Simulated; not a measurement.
**Cl2GeH4OSi: vertical spin-state energies**

Which spin state of Cl2GeH4OSi lies lowest at this geometry? The task is vertical spin-state energies, for Cl2GeH4OSi. SMILES: Cl[SiH2][O][GeH2][Cl].

Computed with an electronic-structure code through its Python package. Level of theory: r2SCAN0/6-31G*.

## (1) The system

Bond lengths: Cl1–Si2 2.093 Å, Si2–O3 1.749 Å, O3–Ge4 1.798 Å, Ge4–Cl5 2.190 Å, Si2–H6 1.494 Å, Si2–H7 1.488 Å, Ge4–H8 1.533 Å, Ge4–H9 1.511 Å. Angles: Cl1–Si2–O3 110.1°, Cl1–Si2–H6 108.6°, Cl1–Si2–H7 111.3°, O3–Si2–H6 108.2°, O3–Si2–H7 110.1°, H6–Si2–H7 108.6°, Si2–O3–Ge4 103.4°, O3–Ge4–Cl5 106.9°, O3–Ge4–H8 110.4°, O3–Ge4–H9 112.9°, Cl5–Ge4–H8 106.0°, Cl5–Ge4–H9 108.6°, H8–Ge4–H9 111.6°.

The script holds or builds the structure itself.

## (2) The code

spin.py

```python
"""Gap between spin states of Cl2GeH4OSi at one geometry."""

import dft as az

geometry_ang = [
    ("Cl", (-1.3644, -2.1997, 0.6483)),
    ("Si", (-0.6163, -0.979, -0.8781)),
    ("O", (0.9705, -0.3837, -0.4464)),
    ("Ge", (0.6152, 0.9691, 0.6833)),
    ("Cl", (2.5424, 1.7457, 1.3755)),
    ("H", (-0.4845, -1.7979, -2.1206)),
    ("H", (-1.5323, 0.1609, -1.1559)),
    ("H", (-0.1038, 0.4471, 1.9327)),
    ("H", (-0.1528, 2.0952, 0.0302)),
]
molecule = az.Crystal.molecule()
for symbol, xyz in geometry_ang:
    molecule = molecule.atom(symbol, xyz)

job = (
    molecule.calculation()
    .basis(gaussian="6-31G*")
    .functional("R2SCAN0")
)
found = {}
for unpaired in [0, 2]:
    report = job.spin("collinear", total=unpaired).run().report
    s = unpaired / 2
    found[unpaired] = report["free_energy_ev"]
    print(f"2S+1 = {unpaired + 1}: E = {found[unpaired]:.5f} eV, <S^2> = {abs(report['mean_field']['state']['spin_squared']):.3f} (pure state {s * (s + 1):.2f})")
lowest = min(found, key=found.get)
for unpaired, e in found.items():
    print(f"multiplicity {unpaired + 1}: {23.060548 * (e - found[lowest]):.1f} kcal/mol above the lowest")
```

## (3) The calls as engine input

The package turns the script's settings into the engine's input (first run):

```yaml
crystal:
  periodic: [false, false, false]
  atoms:
    - { symbol: Cl, position_ang: [-1.3644, -2.1997, 0.6483] }
    - { symbol: Si, position_ang: [-0.6163, -0.979, -0.8781] }
    - { symbol: O, position_ang: [0.9705, -0.3837, -0.4464] }
    - { symbol: Ge, position_ang: [0.6152, 0.9691, 0.6833] }
    - { symbol: Cl, position_ang: [2.5424, 1.7457, 1.3755] }
    - { symbol: H, position_ang: [-0.4845, -1.7979, -2.1206] }
    - { symbol: H, position_ang: [-1.5323, 0.1609, -1.1559] }
    - { symbol: H, position_ang: [-0.1038, 0.4471, 1.9327] }
    - { symbol: H, position_ang: [-0.1528, 2.0952, 0.0302] }
basis:
  gaussian:
    orbitals: "6-31G*"
hamiltonian:
  xc: r2scan0
magnetization:
  spin_polarized: true
  initial_magnetization: 0.0
```

## (4) Launch

On the command line:

```sh
> python spin.py
```

Log:

```text
2S+1 = 1: E = -91543.02222 eV, <S^2> = 0.000 (pure state 0.00)
2S+1 = 3: E = -91536.60471 eV, <S^2> = 2.014 (pure state 2.00)
multiplicity 1: 0.0 kcal/mol above the lowest
multiplicity 3: 148.0 kcal/mol above the lowest
```

Run time: 78 s. Hardware: 1 thread of Arm Neoverse V1, shared host; peak memory 0.55 GiB.

## (5) What changed from run to run

The engine's inputs for the other runs:

Run 2, against run 1:

```diff
@@ -20 +20 @@
-  initial_magnetization: 0.0
+  initial_magnetization: 2.0
```

## (6) Run by run

The 2 runs, in the order started:

```
run  2S+1  energy from run 1 (eV)  <S²>  SCF cycles  CPU time (s)
  1     1                  0.0000  0.00          17            22
  2     3                  6.4175  2.01          58            56
```

## (7) Summary of results

```
        quantity             value
   runs compared                 2
          lowest  run 1 (2S+1 = 1)
next above it by          6.418 eV
```

**Reading.** In order: multiplicity 1 (+0.00 eV) and multiplicity 3 (+6.42 eV), all at the one geometry. The geometry is a force-field or estimated start, not a minimum of this method, and the basis set is short of its limit. All parts are taken at fixed geometry, without zero-point energy.
